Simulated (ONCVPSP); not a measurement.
# Pseudopotential generation for carbon: ONCV, PBEsol

Task: generate the file, and judge it by its errors in other configurations, its logarithmic derivatives, its ghosts and its cutoff.

Program: ONCVPSP 4.0.1.1 (patched build). Reference atom: PBEsol, scalar-relativistic, spherical and spin-unpolarised. All values are calculated.

### Step 1. The design

The settings as typed:

* element: carbon (C, Z = 6)
* type: optimised norm-conserving Vanderbilt (ONCV)
* frozen core: [He]
* valence charge: 4
* reference configuration: 2s2 2p2
* partial waves: 2s: rc 1.20 bohr, ncon 4, nbas 7, qcut 4.3 1/bohr, 2 projectors, debl 2.8 Ha; 2p: rc 1.80 bohr, ncon 4, nbas 8, qcut 7.5 1/bohr, 2 projectors, debl 1.7 Ha; d scattering state at 0.04 Ha: rc 1.75 bohr, ncon 4, nbas 8, qcut 5.8 1/bohr, 1 projector
* local potential: polynomial inside 0.80 bohr (lpopt 5, dvloc0 1 Ha)
* core correction: Teter function, fcfact 2.5, rcfact 1.6

The outer shells as boxes (Hund's rule for the drawing; the calculation is spin-unpolarised):

```
[He] core
2s [↑↓]
2p [↑ ][↑ ][  ]
```

An earlier all-electron run gives the scale for the radii.

All-electron outer shells of the reference configuration (PBEsol, scalar-relativistic, ld1.x):

```csv
shell,level (eV),outermost node (bohr),outermost maximum (bohr)
1s,-272.04,–,0.18
2s,-13.65,0.38,1.22
2p,-5.23,–,1.20
```

### Step 2. Generating the potential

C.dat reads:

```
# ATOM AND REFERENCE CONFIGURATION
# atsym  z   nc   nv     iexc    psfile
  C 6.00    1    2  -116133      upf
#
#   n    l    f
    1    0    2.00
    2    0    2.00
    2    1    2.00
#
# PSEUDOPOTENTIAL AND OPTIMIZATION
# lmax
    2
#
#   l,   rc,      ep,       ncon, nbas, qcut
    0    1.20    0.00    4    7    4.30
    1    1.80    0.00    4    8    7.50
    2    1.75    0.04    4    8    5.80
#
# LOCAL POTENTIAL
# lloc, lpopt,  rc(5),   dvloc0
    4    5    0.80    1.00
#
# VANDERBILT-KLEINMAN-BYLANDER PROJECTORs
# l, nproj, debl
    0    2    2.80
    1    2    1.70
    2    1    0.50
#
# MODEL CORE CHARGE
# icmod, fcfact, rcfact
    3    2.50    1.60
#
# LOG DERIVATIVE ANALYSIS
# epsh1, epsh2, depsh
   -2.00    5.00    0.02
#
# OUTPUT GRID
# rlmax, drl
    6.00    0.01
#
# TEST CONFIGURATIONS
# ncnf
    4
# nvcnf
#   n    l    f
    2
    2    0    2.00
    2    1    1.00
#
    2
    2    0    2.00
    2    1    0.00
#
    2
    2    0    1.00
    2    1    0.00
#
    2
    2    0    1.00
    2    1    3.00
#
```

Command:

```bash
$ oncvpsp.x < C.dat > C.out
```

The output, C.out (without the consistency checks and plot data):

```text
ONCVPSP  (Optimized Norm-Conservinng Vanderbilt PSeudopotential)
scalar-relativistic version 4.0.1.1, modified

#   n    l    f        energy (Ha)
    1    0    2.00    -9.9974744E+00
    2    0    2.00    -5.0156560E-01
    2    1    2.00    -1.9233060E-01

Reference configufation results
  iterations    25
  all-electron total energy (Ha)   -3.75933575D+01

Begin loop to  construct optimized pseudo wave functions
and semi-local pseudopoentials for all angular momenta

   Wellstate for l =  0  n =  4
     eigenvalue =   2.2984
     asymptotic potential =   2.7984
     half-point radius =  3.2699

Calculating optimized projector #   1

 for l=   0

    Fraction of norm inside rc  0.336516
    Optimizing pswf for qcut=   4.30 a_B^-1,  ecut=   9.26 Ha
    Residual kinetic energy error=  1.16D-02 Ha

    Energy error per electron        Cutoff
         Ha          eV             Ha
         0.01000     0.27211        9.83
         0.00100     0.02721       60.69
         0.00010     0.00272       81.12
         0.00001     0.00027       95.93

Calculating optimized projector #   2

 for l=   0

    Fraction of norm inside rc  0.085639
    Optimizing pswf for qcut=   4.30 a_B^-1,  ecut=   9.26 Ha
    Residual kinetic energy error=  1.75D-02 Ha

    Energy error per electron        Cutoff
         Ha          eV             Ha
         0.01000     0.27211       10.84
         0.00100     0.02721       30.04
         0.00010     0.00272       68.87
         0.00001     0.00027      116.07

   Wellstate for l =  1  n =  4
     eigenvalue =   1.5077
     asymptotic potential =   2.0077
     half-point radius =  4.2258

Calculating optimized projector #   1

 for l=   1

    Fraction of norm inside rc  0.588460
    Optimizing pswf for qcut=   7.51 a_B^-1,  ecut=  28.18 Ha
    Residual kinetic energy error=  6.38D-07 Ha

    Energy error per electron        Cutoff
         Ha          eV             Ha
         0.01000     0.27211       12.74
         0.00100     0.02721       17.71
         0.00010     0.00272       21.60
         0.00001     0.00027       24.90

Calculating optimized projector #   2

 for l=   1

    Fraction of norm inside rc  0.127716
    Optimizing pswf for qcut=   7.51 a_B^-1,  ecut=  28.18 Ha
    Residual kinetic energy error=  7.77D-06 Ha

    Energy error per electron        Cutoff
         Ha          eV             Ha
         0.01000     0.27211       14.56
         0.00100     0.02721       19.99
         0.00010     0.00272       24.23
         0.00001     0.00027       27.79

   Wellstate for l =  2  n =  3
     eigenvalue =   0.0400
     asymptotic potential =   0.5400
     half-point radius = 44.7434

Calculating optimized projector #   1

 for l=   2

    Fraction of norm inside rc  0.000064
    Optimizing pswf for qcut=   5.81 a_B^-1,  ecut=  16.87 Ha
    Residual kinetic energy error=  2.91D-09 Ha

    Energy error per electron        Cutoff
         Ha          eV             Ha
         0.01000     0.27211        0.02
         0.00100     0.02721        0.15
         0.00010     0.00272        0.58
         0.00001     0.00027        2.34

Construct Vanderbilt / Kleinmman-Bylander projectors

B matrix Hermiticity error, ll=   0
   1   2   -1.1376E-04

  Orthonormal projector coefficients  8.1497E+00  3.0322E+00

B matrix Hermiticity error, ll=   1
   1   2   -4.3334E-05

  Orthonormal projector coefficients -1.4929E+00 -5.0583E-01

Model core correction analysis
  based on d2Exc/dn_idn_j

d2excae - all-electron derivatives

   -5.004443D-02   -4.286512D-02
   -4.286881D-02   -4.054917D-02

d2excps - pseudofunction derivatives with no core correction

   -5.016037D-02   -4.488572D-02
   -4.488738D-02   -4.274885D-02

rms 2nd derivative error    1.803433E-03

rmatch, rhocmatch    0.5681    2.5669

Teter function model core charge with specified parameters

d2excps - pseudofunction derivatives with core correction

   -4.822826D-02   -4.316440D-02
   -4.316683D-02   -4.085085D-02

rms 2nd derivative error    9.444399E-04

Pseudoatom total energy   -5.354020

Diagnostic tests using Vanderbilt-Kleinman-Bylander pseudopotentials
  1 or more projectors used as specified by nproj input data

   l    rcore       rmatch      e in        delta e   norm test  slope test

   0   1.2071562   1.2438081  -0.5015656  -0.0000050   1.0000269   1.0001483
   0   1.2071562   1.2438081   2.2984344   0.0000024   1.0001781   1.0001781

   1   1.8023046   1.8570265  -0.1923306  -0.0000012   1.0000158   1.0000234
   1   1.8023046   1.8570265   1.5076694   0.0000112   1.0000698   1.0000698

   2   1.7596904   1.8131184   0.0400000   0.0000044   1.0000006   1.0000006

 Testing for bound ghosts
   n   l    E NL Schr. Eq   E Basis Diag.   E Cutoff

   1   0       -0.501571       -0.476105    128.03

   2   1       -0.192332       -0.187142     92.90

 Testing for highly-localized positive-energy ghosts
       l    <radius>/rc     E Basis Diag.   E Cutoff

Test configuration 0

   n   l     f        eae           eps        diff
   1   0  2.0000   -9.99747441
   2   0  2.0000   -0.50156560   -0.50157061   -5.01D-06
   2   1  2.0000   -0.19233060   -0.19233177   -1.17D-06

    Total energies and differences
      AE_ref= -3.75933575D+01  AE_tst= -3.75933575D+01  dif=  0.00D+00
      PS_ref= -5.35401977D+00  PS_tst= -5.35401977D+00  dif= -4.44D-15
      PSP excitation error=  4.44D-15

Test configuration 1

   n   l     f        eae           eps        diff
   1   0  2.0000  -10.54785737
   2   0  2.0000   -0.94151944   -0.94105223    4.67D-04
   2   1  1.0000   -0.62131130   -0.61951006    1.80D-03

    Total energies and differences
      AE_ref= -3.75933575D+01  AE_tst= -3.71968820D+01  dif=  3.96D-01
      PS_ref= -5.35401977D+00  PS_tst= -4.95814362D+00  dif=  3.96D-01
      PSP excitation error=  5.99D-04

Test configuration 2

   n   l     f        eae           eps        diff
   1   0  2.0000  -11.28617539
   2   0  2.0000   -1.47651988   -1.47244128    4.08D-03

    Total energies and differences
      AE_ref= -3.75933575D+01  AE_tst= -3.63142155D+01  dif=  1.28D+00
      PS_ref= -5.35401977D+00  PS_tst= -4.08049548D+00  dif=  1.27D+00
      PSP excitation error=  5.62D-03

Test configuration 3

   n   l     f        eae           eps        diff
   1   0  2.0000  -12.14149460
   2   0  1.0000   -2.05186602   -2.04611783    5.75D-03

    Total energies and differences
      AE_ref= -3.75933575D+01  AE_tst= -3.45515773D+01  dif=  3.04D+00
      PS_ref= -5.35401977D+00  PS_tst= -2.32268379D+00  dif=  3.03D+00
      PSP excitation error=  1.04D-02

Test configuration 4

   n   l     f        eae           eps        diff
   1   0  2.0000  -10.03223772
   2   0  1.0000   -0.51835365   -0.51847556   -1.22D-04
   2   1  3.0000   -0.20829032   -0.20868387   -3.94D-04

    Total energies and differences
      AE_ref= -3.75933575D+01  AE_tst= -3.72836880D+01  dif=  3.10D-01
      PS_ref= -5.35401977D+00  PS_tst= -5.04447844D+00  dif=  3.10D-01
      PSP excitation error=  1.28D-04
```

Wall time 4 s (1 thread of Neoverse-N1, shared host).

Partial waves on a coarse radial grid (AE all-electron, PS pseudo):

```
r (bohr)   2p AE   2p PS
   0.090  0.0393  0.0171
   0.180  0.1231  0.0661
   0.270  0.2210  0.1415
   0.360  0.3174  0.2346
   0.450  0.4052  0.3359
   0.540  0.4812  0.4354
   0.630  0.5451  0.5254
   0.720  0.5974  0.6001
   0.810  0.6383  0.6567
   0.900  0.6685  0.6953
   0.990  0.6893  0.7176
   1.080  0.7018  0.7267
   1.170  0.7072  0.7263
   1.260  0.7067  0.7194
   1.350  0.7013  0.7085
   1.440  0.6918  0.6952
   1.530  0.6792  0.6804
   1.620  0.6640  0.6643
   1.710  0.6469  0.6469
   1.800  0.6283  0.6283
   1.890  0.6086  0.6085
   1.980  0.5881  0.5881
   2.070  0.5671  0.5671
   2.160  0.5459  0.5459
   2.250  0.5247  0.5247
   2.340  0.5036  0.5035
```

Densities times 4π (e/bohr³); a dash where the program caps the true core:

```
r (bohr)  pseudo valence  true core  model core
   0.090          0.9863          –       6.221
   0.270           1.628          –       4.844
   0.450            2.26      9.149       2.899
   0.630            2.56      1.332       1.295
   0.810           2.576      0.203      0.4074
   0.990           2.265    0.03192     0.07962
   1.170           1.746   0.005144    0.006832
   1.350           1.266  0.0008447   9.974e-06
   1.530          0.8977  0.0001409    0.000133
   1.710          0.6293  2.379e-05   1.903e-05
   1.890          0.4377  4.029e-06   2.959e-06
   2.070          0.3032  6.851e-07    4.44e-06
   2.250          0.2097      1e-07           0
```

### Step 3. Transferability, from the output's test configurations

The tests as a table, with energies relative to 2s2 2p2.

| valence configuration | charge | ΔE all-electron (eV) | error AE − PS (meV) |
| --- | --- | --- | --- |
| 2s2 2p1 | +1 | 10.789 | +16 |
| 2s2 2p0 | +2 | 34.807 | +153 |
| 2s1 2p0 | +3 | 82.770 | +283 |
| 2s1 2p3 | 0 | 8.427 | +3.5 |

### Step 4. Logarithmic derivatives

Taken from the files of the generation run. The phase is arctan(r·R′/R) of the radial function R, unwrapped, with energies in Ha. A pole is an energy at which the radial function vanishes at the test radius. The pseudo phase is shifted by a multiple of π to meet the all-electron one at the reference energy. Levels narrower than the energy grid can be missing from the poles. The last column is the largest difference on the grid between −0.5 and +0.5 Ha.

| channel | radius (bohr) | reference (Ha) | poles AE | poles PS | window around the reference with phases within 0.05 rad (Ha) | largest difference near zero (rad) |
| --- | --- | --- | --- | --- | --- | --- |
| s | 1.22 | -0.50 | 3.16 | 3.16 | the whole range | 0.000 |
| p | 1.82 | -0.19 | 0.52 | 0.52 | the whole range | 0.000 |
| d | 1.78 | 0.04 | 3.44 | 3.49 | the whole range | 0.000 |

Phases (rad) along the scan:

```
E (Ha)    d AE    d PS    s AE    s PS
 -1.98   1.242   1.243   0.418   0.417
 -1.62   1.210   1.210   0.147   0.147
 -1.26   1.167   1.167  -0.177  -0.177
 -0.90   1.110   1.110  -0.499  -0.499
 -0.54   1.026   1.026  -0.767  -0.767
 -0.18   0.898   0.898  -0.966  -0.966
  0.18   0.680   0.680  -1.111  -1.111
  0.54   0.292   0.292  -1.219  -1.219
  0.90  -0.288  -0.287  -1.300  -1.300
  1.26  -0.796  -0.794  -1.365  -1.365
  1.62  -1.096  -1.094  -1.417  -1.417
  1.98  -1.269  -1.266  -1.460  -1.460
  2.34  -1.379  -1.376  -1.498  -1.498
  2.70  -1.456  -1.453  -1.532  -1.532
  3.06  -1.517  -1.512  -1.562  -1.562
  3.42  -1.568  -1.562  -1.591  -1.591
  3.78  -1.616  -1.608  -1.619  -1.619
  4.14  -1.666  -1.655  -1.646  -1.647
  4.50  -1.724  -1.708  -1.674  -1.675
  4.86  -1.800  -1.774  -1.703  -1.704
```

### Step 5. Convergence and ghost test

From the same output: the cutoffs (Ha) at which the residual kinetic energy of the hardest occupied pseudo-wave falls to 1 and 0.1 mHa per electron are 61 Ha and 81 Ha.

The program's own ghost test: no bound ghost flagged; no localised positive-energy state flagged.

Cutoff (Ha) at which the first wave of each channel reaches a given error (Ha per electron):

```
  error     s     p    d
1.0e-02   9.8  12.7  0.0
3.2e-03  25.9  15.3  0.1
1.0e-03  60.7  17.7  0.1
3.2e-04  72.9  19.8  0.3
1.0e-04  81.1  21.6  0.6
3.2e-05  87.5  23.2  1.3
1.0e-05  95.9  24.9  2.3
```

### Step 6. Outcome

| quantity | value |
| --- | --- |
| cutoffs for 1 and 0.1 mHa per electron, occupied waves | 61 Ha and 81 Ha |
| bound ghosts | none found |
| GHOST(+) flags | none at low energy |
| largest test error (AE − PS) | +283 meV, for 2s1 2p0 |
| largest phase difference near zero energy, channels read | 0.000 rad |
| rms error of d²Exc/dn², without and with the model core | 1.80 and 0.94 mHa |

The worst unpolarised test, 2s1 2p0, is off by 283 meV on 82.8 eV; by total energies transferability rates as poor. That test lies far up in energy; among those under 40 eV, nearer to bonding, the largest error is 153 meV. It counts as hard, with 61 Ha needed at the looser tolerance. At the looser tolerance the 2s wave is the slowest; 2p needs 18 Ha. It is free of bound ghosts as far as tested. Near zero energy the phases of the channels with partial waves agree within 0.001 rad. These are tests on the free atom; a crystal test is still owed.
